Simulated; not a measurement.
# ZrSi3O8: further runs on a relaxed guess

The task, for ZrSi3O8: see whether it has a gap, which orbitals make up the states near it and how charge is shared, tighten the relaxation, compute its phonons and see how the gap depends on the level of theory.

Program: an electronic-structure code. Level of theory: DFT PBE, scalar-relativistic, plane waves, PAW, unless a step names another level. These are calculated values, not measurements.

1 further run of the same task is left out (set aside as unsound or not needed). Runs told in other sessions of the task aren't counted.

### Step 1. The starting structure

It takes space group C2 (No. 5, monoclinic). The conventional cell has a = 7.533 Å, b = 7.662 Å, c = 7.622 Å, α = 90.00°, β = 90.03°, γ = 90.00°. Zr (site symmetry 2) is surrounded by 4 O at 1.95 to 1.96 Å. Around Si (site symmetry 1) lie 4 O at 1.63 to 1.64 Å. Si (site symmetry 2) is surrounded by 4 O at 1.63 Å. O (site symmetry 1) is surrounded by 2 Si at 1.63 Å. O (site symmetry 1) has 1 Si at 1.64 Å and 1 Zr at 1.95 Å in its first shell of neighbours. O (site symmetry 1) has 1 Si at 1.63 Å and 1 Zr at 1.96 Å in its first shell of neighbours.

Structure file:

```
Zr Si O
1.0
     3.76672   -3.83108   -0.00097
     3.76672    3.83108   -0.00097
    -0.00210    0.00000    7.62228
Zr Si O
1 3 8
Direct
  0.47990 0.52010 0.00000
  0.97527 0.47598 0.73027
  0.52402 0.02473 0.26973
  0.02319 0.97681 0.50000
  0.04153 0.23921 0.60623
  0.53133 0.85721 0.09071
  0.14279 0.46867 0.90929
  0.76079 0.95847 0.39377
  0.03742 0.73868 0.63101
  0.53749 0.31441 0.20830
  0.68559 0.46251 0.79170
  0.26132 0.96258 0.36899
```

The cell was relaxed beforehand at this level, from a generated guess; it is a trial structure. At a tolerance of 0.02 Å it has space group C2 (No. 5); it has 18.33 Å³/atom, an uncorrected energy of -2.87 eV/atom over the elements.

### Step 2. Bands, states and charges

input.yaml reads:

```yaml
crystal:
  lattice:
    - [3.7667165894, -3.8310783101, -0.0009682179]
    - [3.7667165894, 3.8310783101, -0.0009682179]
    - [-0.0020985326, 0.0, 7.6222758873]
  atoms:
    - { symbol: Zr, position: [0.4799010067, 0.5200989933, 0.0] }
    - { symbol: Si, position: [0.9752717671, 0.4759775319, 0.7302700047] }
    - { symbol: Si, position: [0.5240224681, 0.0247282329, 0.2697299953] }
    - { symbol: Si, position: [0.0231923533, 0.9768076467, 0.5] }
    - { symbol: O, position: [0.0415312449, 0.2392075946, 0.6062270808] }
    - { symbol: O, position: [0.5313340495, 0.8572091751, 0.0907071682] }
    - { symbol: O, position: [0.1427908249, 0.4686659505, 0.9092928318] }
    - { symbol: O, position: [0.7607924054, 0.9584687551, 0.3937729192] }
    - { symbol: O, position: [0.0374195359, 0.738678657, 0.6310103969] }
    - { symbol: O, position: [0.5374911151, 0.3144067212, 0.2083039827] }
    - { symbol: O, position: [0.6855932788, 0.4625088849, 0.7916960173] }
    - { symbol: O, position: [0.261321343, 0.9625804641, 0.3689896031] }
basis:
  ecutwfc: 420
kpoints:
  mp_grid: { grid: [4, 4, 4] }
  band_path:
    path:
      - [[0.0, 0.0, 0.0], [-0.5, 0.5, 0.0], [-0.5, 0.5, 0.5], [0.0, 0.0, 0.5], [0.0, 0.0, 0.0]]
      - [[-0.5, 0.0, 0.5], [0.0, 0.0, 0.0], [-0.5, 0.0, 0.0]]
    npoints: 10
hamiltonian:
  xc: pbe
scf:
  occupations: { method: gaussian, width: 0.02 }
  n_extra_bands: 30
output:
  forces: true
  stress: true
  eigenvalues: true
  populations: true
  dos: { projected: true, de: 0.02, nscf_kmesh: { grid: [6, 6, 6] } }
  bader: false
```

The run is started by

```sh
dft run input.yaml --threads 1 --pin off --max-ram 2560MiB --backend cpu --events-out ev --progress --plain --runs-dir out
```

Log:

```text
Warning: RAYON_NUM_THREADS=1 ignored (pool sized by the plan → 1); use --threads N
scf.n_extra_bands = 30 over 36 filled bands (N_el = 72.0): the run solves 66 bands
Engine: dft, aarch64-unknown-linux-gnu
Pseudopotentials: kind: paw
Pseudopotential: Zr, paw, valence charge 12, recommended cutoff 420 eV (normal), Zr.paw
Pseudopotential: Si, paw, valence charge 4, recommended cutoff 420 eV (normal), Si.paw
Pseudopotential: O, paw, valence charge 6, recommended cutoff 420 eV (normal), O.paw
Functional definition: PBE
  parameter kappa = 0.804
  parameter beta = 0.06672455060314922
  exchange = pbe_x(kappa = kappa, mu = beta*pi^2/3)
  correlation = pbe_c(beta = beta)
Crystal: 12 atoms, lattice volume = 219.988 Å³
Basis set: ecut = 420 eV, 4265 PW (Γ), exchange–correlation on 72×72×108 points (8 copies of the dense FFT grid, shifted against one another)
Bands: 66, of which v1, the nominal top of the filled ones, is band 36 counted from 1 (35 counted from 0)
Symmetry: 2 space group operations
Space group: C2 (ITA 5), of the structure as read, at distance tolerance 6.0e-5 Å
k-points: 24 of 64 (time reversal used)
Non-local potential: Zr, projectors of the file, l = 0: 3, l = 1: 2, l = 2: 2, l = 3: 2
Non-local potential: Si, projectors of the file, l = 0: 2, l = 1: 2, l = 2: 2
Non-local potential: O, projectors of the file, l = 0: 2, l = 1: 2, l = 2: 1
PAW form: soft (Blöchl's): semilocal exchange-correlation on the pseudo side does not see the compensation charge
PAW one-centre angular grid: Zr, 590 points (default); XC on 64 Gauss nodes
PAW one-centre angular grid: Si, 110 points (default); XC on 64 Gauss nodes
PAW one-centre angular grid: O, 110 points (default); XC on 64 Gauss nodes
Initial density: superposition of atomic densities (neutral atoms: chi_scale 0, normalization atom), corrected by the library's trained network
Initial wavefunctions: pseudopotential atomic-orbital guess
Functional: x = pbe(κ = 0.804, μ = 0.2195149727645171), c = pbe(β = 0.06672455060314922)
SCF iter   1: F=—  HF=-10645.442604 eV  |F-HF|=—  |Δ(HF+E_count)|=         —  Δρ=2.17e-3  dr2=9.59e-3  ethr=1.77e-3  ⟨swp⟩=6.0  Hψ=7573  notcnv=0  defer=240
preconditioner: auto → Resta (q_TF=auto, 2.265 Å⁻¹)  ε∞=2.4  [insulator: Δε(μ)=5.147 eV  Ē_g=17.190 eV  σ=0.020 eV  W_gap=1.00  n_scr=36 (ndim 8)  ℏωp=20.0 eV  f_vac=0.313  D(μ)=0.00/eV (n_scr^D=0)  ε∞_Penn≈2.4]
SCF iter   2: F=—  HF=-10645.445443 eV  |F-HF|=—  |Δ(HF+E_count)|=   2.84e-3  Δρ=9.51e-4  dr2=9.93e-4  ethr=1.33e-5  ⟨swp⟩=2.0  Hψ=2853  notcnv=0  defer=555
SCF iter   3: F=—  HF=-10645.446518 eV  |F-HF|=—  |Δ(HF+E_count)|=   1.08e-3  Δρ=4.39e-4  dr2=2.99e-4  ethr=1.38e-6  ⟨swp⟩=2.0  Hψ=1669  notcnv=0  defer=555
SCF iter   4: F=—  HF=-10645.446970 eV  |F-HF|=—  |Δ(HF+E_count)|=   4.52e-4  Δρ=1.92e-4  dr2=7.37e-5  ethr=4.16e-7  ⟨swp⟩=2.1  Hψ=1777  notcnv=0  defer=555
SCF iter   5: F=—  HF=-10645.447078 eV  |F-HF|=—  |Δ(HF+E_count)|=   1.08e-4  Δρ=4.41e-5  dr2=3.53e-6  ethr=1.02e-7  ⟨swp⟩=2.0  Hψ=1540  notcnv=0  defer=555
SCF iter   6: F=—  HF=-10645.447081 eV  |F-HF|=—  |Δ(HF+E_count)|=   3.20e-6  Δρ=2.62e-5  dr2=1.21e-6  ethr=4.91e-9  ⟨swp⟩=2.0  Hψ=1793  notcnv=0  defer=555
SCF iter   7: F=-10645.447081 eV  HF=-10645.447081 eV  |F-HF|=1.84e-8  |Δ(HF+E_count)|=   4.67e-8  Δρ=6.01e-6  dr2=6.45e-8  ethr=1.39e-10  ⟨swp⟩=13.5  Hψ=10671  notcnv=0
SCF 1 converged in 7 iterations: F = -10645.447081 eV  dr2 = 6.45e-8
NSCF: frozen V_eff on 62 k-points
NSCF: frozen V_eff on 68 k-points
SCF converged after 7 iterations
Free energy (F): -10645.447081 eV
Harris-Foulkes:  -10645.447081 eV  (|F-HF|=1.84e-8)
Internal energy: -10645.447081 eV  (E = F + TS)
E sigma→0 (E₀):  -10645.447081 eV
Fermi energy:    3.183565 eV
--- Per-component energies (eV) ---
  E_band       = -604.738510
  E_kinetic    = 1888.089463
  E_local      = -6232.156832  (includes V_loc(G=0)·N_el)
  E_nonlocal   = 531.623263
  E_hartree    = 2338.178254
  E_xc         = -921.219574
  E_vxc        = -1089.105276  (∫ρ·V_xc dr)
  E_paw        = -5762.393233  (= ΣΔE_a)
  E_vpaw       = -379.571098  (= ΣTr[D̂ρ^β])
  E_aug_tail   = 0.020521  (compensation charges beyond the density's cutoff)
  E_ewald      = -2487.588942
  E_smearing   = -0.000000  (= −TS)
  E_closure    = -0.000000  (closes the sum)
  Σ components = -10645.447081   (vs F -10645.447081, Δ=0.00e0)
--- Forces (eV/Å), atoms counted from 1 ---
  atom   1  Zr     0.00000000     0.00040973     0.00000000
  atom   2  Si    -0.00100161     0.00136855     0.00008570
  atom   3  Si     0.00100161     0.00136855    -0.00008570
  atom   4  Si     0.00000000    -0.00051195     0.00000000
  atom   5  O      0.00021727     0.00006216     0.00060690
  atom   6  O      0.00022618    -0.00083052    -0.00018183
  atom   7  O     -0.00022618    -0.00083052     0.00018183
  atom   8  O     -0.00021727     0.00006216    -0.00060690
  atom   9  O      0.00088768     0.00009236    -0.00040713
  atom  10  O      0.00010822    -0.00058226    -0.00055765
  atom  11  O     -0.00010822    -0.00058226     0.00055765
  atom  12  O     -0.00088768     0.00009236     0.00040713
  max |Σ_I F_I| component: 1.18e-4 eV/Å
--- Stress (GPa, compression-positive) ---
       -0.043283       0.000000      -0.001728
        0.000000      -0.029036      -0.000000
       -0.001721      -0.000000      -0.043235
  P = ⅓ Tr σ = -0.0385 GPa (-0.385 kbar)
--- Band table (eV; the first three rows and the last of 24) ---
  k-point 0: bands = ["-46.2719", "-24.6851", "-24.6395", "-24.6091", "-18.2270", "-17.3506", "-16.6181", "-16.6139", "-16.4006", "-15.8157", "-15.4852", "-15.4479", "-8.2081", "-6.2688", "-4.7909", "-4.7839", "-3.9558", "-3.5271", "-3.2705", "-3.0521", "-1.8002", "-1.7374", "-1.7342", "-1.6021", "-1.3318", "-1.2621", "-1.2062", "-0.9413", "-0.8789", "-0.5859", "-0.5215", "0.1249", "0.1766", "0.4178", "0.5791", "0.5948", "5.7713", "6.4209", "6.6671", "7.1871", "7.5915", "7.6392", "8.8077", "9.0324", "9.9114", "10.3358", "10.3666", "10.4173", "11.1915", "11.2769", "11.7354", "11.7574", "12.2056", "12.3750", "12.6963", "12.9757", "13.0853", "13.3258", "13.4656", "14.2402", "14.2452", "14.7515", "15.2117", "15.3862", "15.9547", "15.9953"]
  k-point 1: bands = ["-46.2719", "-24.6851", "-24.6395", "-24.6091", "-18.2134", "-17.4005", "-16.6185", "-16.6138", "-16.2995", "-15.8819", "-15.4846", "-15.4482", "-8.1954", "-6.2954", "-4.7997", "-4.7876", "-3.8950", "-3.5442", "-3.2542", "-3.0463", "-1.8477", "-1.7323", "-1.6566", "-1.5971", "-1.3969", "-1.2936", "-1.2191", "-0.9656", "-0.8718", "-0.8290", "-0.2100", "0.1787", "0.2302", "0.3925", "0.5139", "0.5483", "6.0092", "6.4182", "6.6829", "7.1736", "7.5255", "7.5737", "8.0764", "9.4464", "9.7674", "10.3081", "10.4909", "10.6377", "11.3420", "11.4146", "11.4999", "11.8139", "11.9190", "12.3158", "12.6236", "13.0368", "13.2856", "13.4284", "14.1036", "14.1755", "14.5295", "14.6671", "15.2648", "15.3484", "15.7516", "16.1065"]
  k-point 2: bands = ["-46.2719", "-24.6851", "-24.6395", "-24.6091", "-18.1989", "-17.4472", "-16.6187", "-16.6138", "-16.1450", "-16.0058", "-15.4841", "-15.4485", "-8.1824", "-6.3217", "-4.8077", "-4.7915", "-3.8229", "-3.5724", "-3.2412", "-3.0370", "-1.8622", "-1.7312", "-1.6362", "-1.5644", "-1.4612", "-1.3027", "-1.2126", "-1.0699", "-0.8955", "-0.8681", "0.0808", "0.1539", "0.2734", "0.3722", "0.4298", "0.4904", "6.3600", "6.4956", "6.7994", "6.9126", "7.1992", "7.5590", "7.8286", "9.5889", "9.6455", "10.3279", "10.5253", "10.9874", "11.0836", "11.4783", "11.6544", "11.7083", "11.9015", "12.0887", "12.7364", "13.2528", "13.2935", "13.5258", "14.1818", "14.5638", "14.8037", "14.8454", "14.8808", "15.4412", "16.0487", "16.2654"]
  k-point 23: bands = ["-46.2718", "-24.6804", "-24.6479", "-24.6190", "-17.7051", "-17.4113", "-17.4069", "-16.5618", "-15.9288", "-15.8971", "-15.7993", "-15.3459", "-6.8903", "-6.3233", "-6.2507", "-4.5450", "-3.7294", "-3.5843", "-3.1745", "-2.9932", "-2.0914", "-1.8944", "-1.8449", "-1.3836", "-1.3650", "-1.3540", "-1.0031", "-0.7532", "-0.7501", "-0.6905", "-0.4195", "-0.1996", "-0.0292", "0.0146", "0.2138", "0.3467", "6.2997", "6.3844", "7.0865", "7.5620", "7.7328", "9.3799", "9.5066", "9.6148", "9.6638", "9.7640", "9.8093", "10.0455", "10.0789", "11.4062", "11.4831", "11.7531", "12.5612", "12.6037", "12.9264", "13.3576", "13.4053", "13.5502", "13.5949", "14.0705", "14.4411", "15.1505", "15.5403", "15.5589", "15.6093", "15.8610"]
--- Löwdin populations: 12 sites ---
  site symbol       q [e]
     0     Zr     10.3949
     1     Si      2.2474
     2     Si      2.2474
     3     Si      2.1933
     4      O      6.7996
     5      O      6.7348
     6      O      6.7348
     7      O      6.7996
     8      O      6.8022
     9      O      6.7325
    10      O      6.7325
    11      O      6.8022
  spilling = 0.010816 (of n_electrons = 72.000000)
```

Run time: 3.5 min. Hardware: 1 thread of Arm Neoverse V1, shared host; peak memory 0.82 GiB.

Per atom:

```
atom  Löwdin electrons
 Zr1             10.39
 Si2              2.25
 Si3              2.25
 Si4              2.19
  O5              6.80
  O6              6.73
  O7              6.73
  O8              6.80
  O9              6.80
 O10              6.73
 O11              6.73
 O12              6.80
```

The Löwdin counts miss 0.78 of the 72 electrons, which the atomic orbitals do not span, so they are no charges.

From bands.tsv, the levels nearest the gap at the path's corners, in eV from the valence-band top:

| point | band 33 | band 34 | band 35 | band 36 | band 37 | band 38 | band 39 | band 40 |
| --- | --- | --- | --- | --- | --- | --- | --- | --- |
| Γ | -0.42 | -0.18 | -0.02 | 0.00 | 5.18 | 5.83 | 6.07 | 6.59 |
| Y | -0.71 | -0.51 | -0.28 | -0.27 | 5.68 | 5.73 | 6.52 | 7.04 |
| M | -0.62 | -0.58 | -0.38 | -0.25 | 5.70 | 5.79 | 6.49 | 6.97 |
| A | -0.32 | -0.22 | -0.17 | -0.10 | 5.76 | 5.90 | 6.20 | 6.32 |
| Γ | -0.42 | -0.18 | -0.02 | 0.00 | 5.18 | 5.83 | 6.07 | 6.59 |
| L2 | -0.75 | -0.41 | -0.07 | 0.00 | 5.78 | 5.82 | 6.41 | 6.82 |
| Γ | -0.42 | -0.18 | -0.02 | 0.00 | 5.18 | 5.83 | 6.07 | 6.59 |
| V2 | -0.59 | -0.29 | -0.18 | -0.15 | 5.77 | 5.80 | 6.41 | 6.91 |

Highest filled and lowest empty level along the path:

```
distance (1/Å)  highest filled (eV)  lowest empty (eV)
          0.00                 0.00               5.18
          0.33                -0.08               5.59
          0.66                -0.23               5.69
          0.90                -0.26               5.69
          1.07                -0.25               5.70
          1.23                -0.25               5.70
          1.56                -0.16               5.74
          1.89                -0.14               5.77
          2.13                -0.09               5.70
          2.30                -0.03               5.33
          2.46                 0.00               5.18
          2.68                -0.03               5.77
          2.97                -0.02               5.40
          3.24                 0.00               5.19
          3.47                -0.07               5.56
          3.71                -0.14               5.77
```

States per cell in windows of 1 eV, from dos.tsv and pdos.tsv (zero at the valence-band top):

```csv
from,to,total,Zr 4d,Si 3p,O 2p
-6,-5,3.19,0.01,0.59,2.45
-5,-4,4.00,0.32,0.43,2.91
-4,-3,4.00,0.34,0.46,2.99
-3,-2,9.46,0.51,0.46,8.09
-2,-1,11.01,0.40,0.28,9.97
-1,0,11.35,0.26,0.11,10.76
0,1,0.18,0.00,0.00,0.17
1,2,0.00,0.00,0.00,0.00
2,3,0.00,0.00,0.00,0.00
3,4,0.00,0.00,0.00,0.00
4,5,0.00,0.00,0.00,0.00
5,6,4.00,2.74,0.12,0.54
6,7,4.78,2.52,0.29,0.54
7,8,4.20,1.62,0.46,0.47
8,9,3.36,0.14,1.12,0.28
9,10,6.37,0.12,2.47,0.53
```

Below -6 eV lie 29 or so more states.

[end of part 1 of 4]
